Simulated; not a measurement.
# A two-dimensional sheet of GaP of the honeycomb type: a line through an energy map, part 2 of 2

Aim: follow the energy of a two-dimensional sheet of GaP of the honeycomb type (2 atoms in the cell) along one coordinate, lattice constant a of the sheet (both vectors scaled alike), with the other held at buckling: height of Ga1 above P2 = 0.857 Å.

DFT LDA, scalar-relativistic, plane waves, PAW. Earlier steps stand in the parts before.

### 8 Variant: n_extra_bands 4

The input, input.yaml:

```yaml
crystal:
  lattice:
    - [3.832, 0.0, 0.0]
    - [-1.916, 3.3186093473, 0.0]
    - [0.0, 0.0, 28.0]
  atoms:
    - { symbol: Ga, position: [0.3333333333, 0.6666666667, 0.5153035714] }
    - { symbol: P, position: [0.6666666667, 0.3333333333, 0.4846964286] }
  periodic: [true, true, false]
basis:
  ecutwfc: 420
kpoints:
  mp_grid: { grid: [9, 9, 1] }
hamiltonian:
  xc: lda
scf:
  occupations: { method: gaussian, width: 0.02 }
  n_extra_bands: 4
output:
  forces: true
  eigenvalues: true
  stress: true
```

Started as:

```sh
> dft run input.yaml --threads 1 --pin off --max-ram 3072MiB --backend cpu --events-out ev --progress --plain --runs-dir out
```

Output, cut to the lines that bear on the results:

```text
Warning: RAYON_NUM_THREADS=1 ignored (pool sized by the plan → 1); use --threads N
scf.n_extra_bands = 4 over 9 filled bands (N_el = 18.0): the run solves 13 bands
[...]
Pseudopotentials: kind: paw
Pseudopotential: Ga, paw, valence charge 13, recommended cutoff 420 eV (normal), Ga.paw
Pseudopotential: P, paw, valence charge 5, recommended cutoff 420 eV (normal), P.paw
Functional definition: SPW92
[...]
Crystal: 2 atoms, lattice volume = 356.074 Å³
Basis set: ecut = 420 eV, 6945 PW (Γ)
Bands: 13, of which v1, the nominal top of the filled ones, is band 9 counted from 1 (8 counted from 0)
Symmetry: 6 space group operations
Space group: P3m1 (ITA 156), of the structure as read, at distance tolerance 7.1e-5 Å
k-points: 12 of 81 (time reversal used)
[...]
SCF iter   1: F=—  HF=-4432.271931 eV  |F-HF|=—  |Δ(HF+E_count)|=         —  Δρ=2.25e-3  dr2=2.59e-2  ethr=1.77e-3  ⟨swp⟩=10.1  Hψ=1329  notcnv=0
[...]
SCF converged after 8 iterations
an eigenvalue changed by more than its tolerance at an iteration that met the thresholds in force, so the SCF went on 1 time: the last check found none over its tolerance
Free energy (F): -4432.268634 eV
[...]
E sigma→0 (E₀):  -4432.268634 eV
Fermi energy:    -4.376930 eV
[...]
--- Forces (eV/Å), atoms counted from 1 ---
  atom   1  Ga     0.00000000    -0.00000000    -1.74029774
  atom   2  P      0.00000000     0.00000000     1.74055740
[...]
--- 2D stress c σ (N/m, compression-positive) ---
       -2.053340      -0.000000       0.000000
        0.000000      -2.053340       0.000000
        0.000000       0.000000       0.000000
  P = ½ c Tr σ = -2.0533 N/m
--- Band table (eV; the first three rows and the last of 12) ---
  k-point 0: bands = ["-19.4852", "-19.4182", "-19.4182", "-19.3249", "-19.3249", "-15.8760", "-8.2921", "-4.8499", "-4.8499", "-3.3245", "-2.1081 (-2.1081°)", "-0.5692", "0.1026"]
[...]
  ° read free of the cell's end (the report's vacuum.weakly_bound_levels)
```

It took 8.6 s on 1 thread of Arm Neoverse V1, shared host; peak memory 0.4 GiB.

```
    run     ending  energy change  gap (eV)  force (eV/Å)  cycles   time
 step 7  converged              0      0.95          1.74       8  7.9 s
variant  converged   0.0 meV/atom      0.95          1.74       8  8.6 s
```

The changed keys (n_extra_bands) make no visible difference here (energy 0.0 meV/atom).

### 9 Point (3.881 Å, 0.857 Å)

The input, input.yaml:

```yaml
crystal:
  lattice:
    - [3.881, 0.0, 0.0]
    - [-1.9405, 3.3610445921, 0.0]
    - [0.0, 0.0, 28.0]
  atoms:
    - { symbol: Ga, position: [0.3333333333, 0.6666666667, 0.5153035714] }
    - { symbol: P, position: [0.6666666667, 0.3333333333, 0.4846964286] }
  periodic: [true, true, false]
basis:
  ecutwfc: 420
kpoints:
  mp_grid: { grid: [9, 9, 1] }
hamiltonian:
  xc: lda
scf:
  occupations: { method: gaussian, width: 0.02 }
output:
  forces: true
  stress: true
  eigenvalues: true
```

Started as:

```sh
> dft run input.yaml --threads 1 --pin off --max-ram 3072MiB --backend cpu --events-out ev --progress --plain --runs-dir out
```

Output:

```text
Warning: RAYON_NUM_THREADS=1 ignored (pool sized by the plan → 1); use --threads N
Engine: dft, aarch64-unknown-linux-gnu
Pseudopotentials: kind: paw
Pseudopotential: Ga, paw, valence charge 13, recommended cutoff 420 eV (normal), Ga.paw
Pseudopotential: P, paw, valence charge 5, recommended cutoff 420 eV (normal), P.paw
Functional definition: SPW92
  exchange = slater_x
  correlation = pw_c
Crystal: 2 atoms, lattice volume = 365.238 Å³
Basis set: ecut = 420 eV, 7221 PW (Γ)
Bands: 13, of which v1, the nominal top of the filled ones, is band 9 counted from 1 (8 counted from 0)
Symmetry: 6 space group operations
Space group: P3m1 (ITA 156), of the structure as read, at distance tolerance 7.1e-5 Å
k-points: 12 of 81 (time reversal used)
Non-local potential: Ga, projectors of the file, l = 0: 2, l = 1: 2, l = 2: 3, l = 3: 1
Non-local potential: P, projectors of the file, l = 0: 2, l = 1: 2, l = 2: 2
PAW form: soft (Blöchl's): semilocal exchange-correlation on the pseudo side does not see the compensation charge
PAW frozen core: Ga, regenerated for the run's functional, and the local potential with it (the file was generated under x = pbe(κ = 0.804, μ = 0.2195149727645171), c = pbe(β = 0.06672455060314922))
PAW frozen core: P, regenerated for the run's functional, and the local potential with it (the file was generated under x = pbe(κ = 0.804, μ = 0.2195149727645171), c = pbe(β = 0.06672455060314922))
PAW one-centre angular grid: Ga, 590 points (default); XC on 64 Gauss nodes
PAW one-centre angular grid: P, 110 points (default); XC on 64 Gauss nodes
Initial density: superposition of atomic densities (neutral atoms: chi_scale 0, normalization atom), corrected by the library's trained network
Initial wavefunctions: pseudopotential atomic-orbital guess
Functional: x = slater, c = lda
SCF iter   1: F=—  HF=-4432.222014 eV  |F-HF|=—  |Δ(HF+E_count)|=         —  Δρ=2.24e-3  dr2=2.57e-2  ethr=1.77e-3  ⟨swp⟩=10.0  Hψ=1309  notcnv=0
preconditioner: auto → none  [insulator: Δε(μ)=0.958 eV  Ē_g=13.980 eV  σ=0.020 eV  W_gap=1.00  n_scr=14 (ndim 8)  ℏωp=8.2 eV  f_vac=0.813  D(μ)=0.00/eV (n_scr^D=0)  ε∞_Penn≈1.3]
SCF iter   2: F=—  HF=-4432.222777 eV  |F-HF|=—  |Δ(HF+E_count)|=   7.63e-4  Δρ=1.35e-3  dr2=3.85e-2  ethr=1.43e-4  ⟨swp⟩=4.1  Hψ=418  notcnv=0
SCF iter   3: F=—  HF=-4432.219603 eV  |F-HF|=—  |Δ(HF+E_count)|=   3.17e-3  Δρ=9.57e-4  dr2=1.56e-2  ethr=1.43e-4  ⟨swp⟩=4.1  Hψ=311  notcnv=0
SCF iter   4: F=—  HF=-4432.218440 eV  |F-HF|=—  |Δ(HF+E_count)|=   1.16e-3  Δρ=4.17e-4  dr2=2.35e-3  ethr=8.64e-5  ⟨swp⟩=3.0  Hψ=229  notcnv=0
SCF iter   5: F=—  HF=-4432.218611 eV  |F-HF|=—  |Δ(HF+E_count)|=   1.70e-4  Δρ=1.13e-4  dr2=1.07e-4  ethr=1.31e-5  ⟨swp⟩=4.0  Hψ=319  notcnv=0
SCF iter   6: F=—  HF=-4432.218670 eV  |F-HF|=—  |Δ(HF+E_count)|=   5.94e-5  Δρ=1.40e-5  dr2=1.01e-6  ethr=5.92e-7  ⟨swp⟩=3.5  Hψ=328  notcnv=0
SCF iter   7: F=—  HF=-4432.218694 eV  |F-HF|=—  |Δ(HF+E_count)|=   2.40e-5  Δρ=4.54e-6  dr2=5.95e-8  ethr=5.56e-10  ⟨swp⟩=10.1  Hψ=1186  notcnv=0
SCF iter   8: F=-4432.218694 eV  HF=-4432.218694 eV  |F-HF|=2.32e-8  |Δ(HF+E_count)|=   1.70e-7  Δρ=2.19e-6  dr2=1.01e-8  ethr=3.31e-10  ⟨swp⟩=6.6  Hψ=812  notcnv=0
SCF 1 converged in 8 iterations: F = -4432.218694 eV  dr2 = 1.01e-8
SCF converged after 8 iterations
Free energy (F): -4432.218694 eV
Harris-Foulkes:  -4432.218694 eV  (|F-HF|=2.32e-8)
Internal energy: -4432.218694 eV  (E = F + TS)
E sigma→0 (E₀):  -4432.218694 eV
Fermi energy:    -4.443757 eV
--- Per-component energies (eV) ---
  E_band       = -268.586508
  E_kinetic    = 181.869582
  E_local      = -16321.738340  (includes V_loc(G=0)·N_el)
  E_nonlocal   = 460.893097
  E_hartree    = 7973.166063
  E_xc         = -127.148925
  E_vxc        = -115.718447  (∫ρ·V_xc dr)
  E_paw        = -2451.659518  (= ΣΔE_a)
  E_vpaw       = -420.229729  (= ΣTr[D̂ρ^β])
  E_aug_tail   = -0.000116  (compensation charges beyond the density's cutoff)
  E_ewald      = 5850.553631
  E_core_change = 1.845831  (= ΣΔE_core)
  E_smearing   = -0.000000  (= −TS)
  E_closure    = -0.000000  (closes the sum)
  Σ components = -4432.218694   (vs F -4432.218694, Δ=0.00e0)
--- Forces (eV/Å), atoms counted from 1 ---
  atom   1  Ga    -0.00000000    -0.00000000    -1.78880875
  atom   2  P      0.00000000    -0.00000000     1.78902378
  max |Σ_I F_I| component: 2.15e-4 eV/Å
--- 2D stress c σ (N/m, compression-positive) ---
       -2.813782       0.000000       0.000000
        0.000000      -2.813782       0.000000
        0.000000       0.000000       0.000000
  P = ½ c Tr σ = -2.8138 N/m
--- Band table (eV; the first three rows and the last of 12) ---
  k-point 0: bands = ["-19.5180", "-19.4533", "-19.4533", "-19.3609", "-19.3609", "-15.7638", "-8.2584", "-4.9441", "-4.9441", "-3.4198", "-2.2745 (-2.2745°)", "-0.5610", "0.0008"]
  k-point 1: bands = ["-19.5152", "-19.4576", "-19.4533", "-19.3628", "-19.3566", "-15.6337", "-8.2431", "-5.9007", "-5.1642", "-3.1348", "-1.7121 (-1.7121°)", "-0.4213", "-0.1629"]
  k-point 2: bands = ["-19.5100", "-19.4668", "-19.4534", "-19.3673", "-19.3455", "-15.2578", "-8.6029", "-6.8208", "-5.6227", "-3.0247", "-1.7124 (-1.7124°)", "-0.1038", "0.3924"]
  k-point 11: bands = ["-19.5083", "-19.4695", "-19.4608", "-19.3654", "-19.3336", "-13.7499", "-10.8269", "-8.0983", "-5.5465", "-3.9435", "-0.5503", "1.4440", "1.7375"]
  ° read free of the cell's end (the report's vacuum.weakly_bound_levels)
```

Run time: 7.5 s. Hardware: 1 thread of Arm Neoverse V1, shared host; peak memory 0.39 GiB.

This gives gap on the mesh 1.00 eV; ionisation potential 4.27 eV (top face), 5.62 eV (bottom face); electron affinity 3.27 eV (top face), 4.62 eV (bottom face).

### 10 The run at (3.930 Å, 0.857 Å)

Edit input.yaml of step 9 so:

```diff
@@ -2,4 +2,4 @@
   lattice:
-    - [3.881, 0.0, 0.0]
-    - [-1.9405, 3.3610445921, 0.0]
+    - [3.93, 0.0, 0.0]
+    - [-1.965, 3.4034798369, 0.0]
     - [0.0, 0.0, 28.0]
```

Started as:

```sh
> dft run input.yaml --threads 1 --pin off --max-ram 3072MiB --backend cpu --events-out ev --progress --plain --runs-dir out
```

Output:

```text
Warning: RAYON_NUM_THREADS=1 ignored (pool sized by the plan → 1); use --threads N
Engine: dft, aarch64-unknown-linux-gnu
Pseudopotentials: kind: paw
Pseudopotential: Ga, paw, valence charge 13, recommended cutoff 420 eV (normal), Ga.paw
Pseudopotential: P, paw, valence charge 5, recommended cutoff 420 eV (normal), P.paw
Functional definition: SPW92
  exchange = slater_x
  correlation = pw_c
Crystal: 2 atoms, lattice volume = 374.519 Å³
Basis set: ecut = 420 eV, 7449 PW (Γ)
Bands: 13, of which v1, the nominal top of the filled ones, is band 9 counted from 1 (8 counted from 0)
Symmetry: 6 space group operations
Space group: P3m1 (ITA 156), of the structure as read, at distance tolerance 7.2e-5 Å
k-points: 12 of 81 (time reversal used)
Non-local potential: Ga, projectors of the file, l = 0: 2, l = 1: 2, l = 2: 3, l = 3: 1
Non-local potential: P, projectors of the file, l = 0: 2, l = 1: 2, l = 2: 2
PAW form: soft (Blöchl's): semilocal exchange-correlation on the pseudo side does not see the compensation charge
PAW frozen core: Ga, regenerated for the run's functional, and the local potential with it (the file was generated under x = pbe(κ = 0.804, μ = 0.2195149727645171), c = pbe(β = 0.06672455060314922))
PAW frozen core: P, regenerated for the run's functional, and the local potential with it (the file was generated under x = pbe(κ = 0.804, μ = 0.2195149727645171), c = pbe(β = 0.06672455060314922))
PAW one-centre angular grid: Ga, 590 points (default); XC on 64 Gauss nodes
PAW one-centre angular grid: P, 110 points (default); XC on 64 Gauss nodes
Initial density: superposition of atomic densities (neutral atoms: chi_scale 0, normalization atom), corrected by the library's trained network
Initial wavefunctions: pseudopotential atomic-orbital guess
Functional: x = slater, c = lda
SCF iter   1: F=—  HF=-4432.156852 eV  |F-HF|=—  |Δ(HF+E_count)|=         —  Δρ=2.23e-3  dr2=2.57e-2  ethr=1.77e-3  ⟨swp⟩=9.6  Hψ=1267  notcnv=0
preconditioner: auto → none  [insulator: Δε(μ)=1.005 eV  Ē_g=13.912 eV  σ=0.020 eV  W_gap=1.00  n_scr=14 (ndim 8)  ℏωp=8.1 eV  f_vac=0.813  D(μ)=0.00/eV (n_scr^D=0)  ε∞_Penn≈1.3]
SCF iter   2: F=—  HF=-4432.157287 eV  |F-HF|=—  |Δ(HF+E_count)|=   4.36e-4  Δρ=1.32e-3  dr2=3.57e-2  ethr=1.43e-4  ⟨swp⟩=4.0  Hψ=443  notcnv=0
SCF iter   3: F=—  HF=-4432.154569 eV  |F-HF|=—  |Δ(HF+E_count)|=   2.72e-3  Δρ=9.51e-4  dr2=1.59e-2  ethr=1.43e-4  ⟨swp⟩=4.0  Hψ=314  notcnv=0
SCF iter   4: F=—  HF=-4432.153362 eV  |F-HF|=—  |Δ(HF+E_count)|=   1.21e-3  Δρ=4.30e-4  dr2=2.63e-3  ethr=8.83e-5  ⟨swp⟩=3.0  Hψ=226  notcnv=0
SCF iter   5: F=—  HF=-4432.153528 eV  |F-HF|=—  |Δ(HF+E_count)|=   1.66e-4  Δρ=1.12e-4  dr2=1.15e-4  ethr=1.46e-5  ⟨swp⟩=4.1  Hψ=298  notcnv=0
SCF iter   6: F=—  HF=-4432.153586 eV  |F-HF|=—  |Δ(HF+E_count)|=   5.72e-5  Δρ=1.47e-5  dr2=1.55e-6  ethr=6.36e-7  ⟨swp⟩=3.1  Hψ=323  notcnv=0
SCF iter   7: F=—  HF=-4432.153613 eV  |F-HF|=—  |Δ(HF+E_count)|=   2.75e-5  Δρ=5.39e-6  dr2=1.22e-7  ethr=8.61e-9  ⟨swp⟩=2.9  Hψ=346  notcnv=0
SCF iter   8: F=-4432.153613 eV  HF=-4432.153613 eV  |F-HF|=3.73e-8  |Δ(HF+E_count)|=   1.82e-7  Δρ=2.51e-6  dr2=2.52e-8  ethr=5.56e-10  ⟨swp⟩=12.8  Hψ=998  notcnv=0
SCF 1 converged in 8 iterations: F = -4432.153613 eV  dr2 = 2.52e-8
SCF converged after 8 iterations
Free energy (F): -4432.153613 eV
Harris-Foulkes:  -4432.153613 eV  (|F-HF|=3.73e-8)
Internal energy: -4432.153613 eV  (E = F + TS)
E sigma→0 (E₀):  -4432.153613 eV
Fermi energy:    -4.504819 eV
--- Per-component energies (eV) ---
  E_band       = -268.813298
  E_kinetic    = 181.162676
  E_local      = -15987.105469  (includes V_loc(G=0)·N_el)
  E_nonlocal   = 460.812756
  E_hartree    = 7805.935859
  E_xc         = -126.767535
  E_vxc        = -115.227476  (∫ρ·V_xc dr)
  E_paw        = -2451.693911  (= ΣΔE_a)
  E_vpaw       = -420.331080  (= ΣTr[D̂ρ^β])
  E_aug_tail   = -0.000119  (compensation charges beyond the density's cutoff)
  E_ewald      = 5683.656300
  E_core_change = 1.845831  (= ΣΔE_core)
  E_smearing   = -0.000000  (= −TS)
  E_closure    = 0.000000  (closes the sum)
  Σ components = -4432.153613   (vs F -4432.153613, Δ=0.00e0)
--- Forces (eV/Å), atoms counted from 1 ---
  atom   1  Ga    -0.00000000     0.00000000    -1.82038580
  atom   2  P      0.00000000    -0.00000000     1.82065726
  max |Σ_I F_I| component: 2.71e-4 eV/Å
--- 2D stress c σ (N/m, compression-positive) ---
       -3.457673       0.000000       0.000000
        0.000000      -3.457673       0.000000
        0.000000       0.000000       0.000000
  P = ½ c Tr σ = -3.4577 N/m
--- Band table (eV; the first three rows and the last of 12) ---
  k-point 0: bands = ["-19.5500", "-19.4875", "-19.4875", "-19.3954", "-19.3954", "-15.6547", "-8.2305", "-5.0291", "-5.0291", "-3.5450", "-2.3943 (-2.3943°)", "-0.5528", "-0.1205"]
  k-point 1: bands = ["-19.5473", "-19.4914", "-19.4876", "-19.3973", "-19.3915", "-15.5303", "-8.2367", "-5.9514", "-5.2376", "-3.1884", "-1.8941 (-1.8941°)", "-0.4375", "-0.2727"]
  k-point 2: bands = ["-19.5415", "-19.5003", "-19.4879", "-19.4017", "-19.3814", "-15.1717", "-8.6500", "-6.7785", "-5.6743", "-3.0813", "-1.8225 (-1.8225°)", "-0.1530", "0.3111"]
  k-point 11: bands = ["-19.5345", "-19.5077", "-19.4947", "-19.4007", "-19.3703", "-13.7609", "-10.7898", "-8.0301", "-5.5524", "-3.9805", "-0.5675", "1.3484", "1.4738"]
  ° read free of the cell's end (the report's vacuum.weakly_bound_levels)
```

Run time: 6.4 s. Hardware: 1 thread of Arm Neoverse V1, shared host; peak memory 0.4 GiB.

Read from this run: gap on the mesh 1.05 eV; ionisation potential 4.36 eV (top face), 5.69 eV (bottom face); electron affinity 3.32 eV (top face), 4.64 eV (bottom face).

### 11 Grid point (3.979 Å, 0.857 Å)

Edit input.yaml of step 10 so:

```diff
@@ -2,4 +2,4 @@
   lattice:
-    - [3.93, 0.0, 0.0]
-    - [-1.965, 3.4034798369, 0.0]
+    - [3.979, 0.0, 0.0]
+    - [-1.9895, 3.4459150817, 0.0]
     - [0.0, 0.0, 28.0]
```

Started as:

```sh
> dft run input.yaml --threads 1 --pin off --max-ram 3072MiB --backend cpu --events-out ev --progress --plain --runs-dir out
```

Output, cut to the lines that bear on the results:

```text
[...]
SCF converged after 8 iterations
Free energy (F): -4432.075339 eV
[...]
E sigma→0 (E₀):  -4432.075339 eV
Fermi energy:    -4.560448 eV
[...]
--- Forces (eV/Å), atoms counted from 1 ---
  atom   1  Ga    -0.00000000    -0.00000000    -1.83747690
  atom   2  P      0.00000000     0.00000000     1.83770610
[...]
--- 2D stress c σ (N/m, compression-positive) ---
       -3.997845       0.000000       0.000000
       -0.000000      -3.997845      -0.000000
        0.000000       0.000000       0.000000
  P = ½ c Tr σ = -3.9978 N/m
--- Band table (eV; the first three rows and the last of 12) ---
  k-point 0: bands = ["-19.5808", "-19.5204", "-19.5204", "-19.4282", "-19.4282", "-15.5487", "-8.2085", "-5.1055", "-5.1055", "-3.6923", "-2.4748 (-2.4748°)", "-0.5433", "-0.2351"]
[...]
  ° read free of the cell's end (the report's vacuum.weakly_bound_levels)
```

Run time: 7.7 s. Hardware: 1 thread of Arm Neoverse V1, shared host; peak memory 0.4 GiB.

This gives gap on the mesh 1.09 eV; ionisation potential 4.45 eV (top face), 5.76 eV (bottom face); electron affinity 3.36 eV (top face), 4.67 eV (bottom face).

### 12 What came out

This closing draws on all 2 parts.

```
lattice constant a of the sheet (both vectors scaled alike) (Å)  step  energy (meV/atom)  slope (meV/atom per Å)  band gap on the k-mesh (eV)
                                                          3.635     3                 22                    −489                         0.61
                                                          3.684     4                4.8                    −219                         0.71
                                                          3.733     5                  0                      21                         0.80
                                                          3.783     6                  7                     238                         0.88
                                                          3.832     7                 23                     425                         0.95
                                                          3.881     9                 48                     590                         1.00
                                                          3.930    10                 80                     734                         1.05
                                                          3.979    11                120                     860                         1.09
```

Energies count from the lowest point of the line. Slopes come from the forces (and the stress, where the cell changes), not from differences of energies.

```
                                              run       outcome
step 8, run with n_extra_bands 4 (against step 7)  0.0 meV/atom
```

What this shows: The lowest point of the line is at 3.733 Å. A fit to energies and slopes at the lowest point and its two neighbours puts the minimum at 3.7286 Å, with a curvature of about 4700 meV/atom per Å². The highest point computed, at 3.979 Å, lies 120 meV/atom above the lowest. This is one cut through a surface in two coordinates; the map's lowest point lies off it.

These are semilocal Kohn-Sham gaps, which aren't the measured quantity. Such gaps usually fall short of the measured ones.
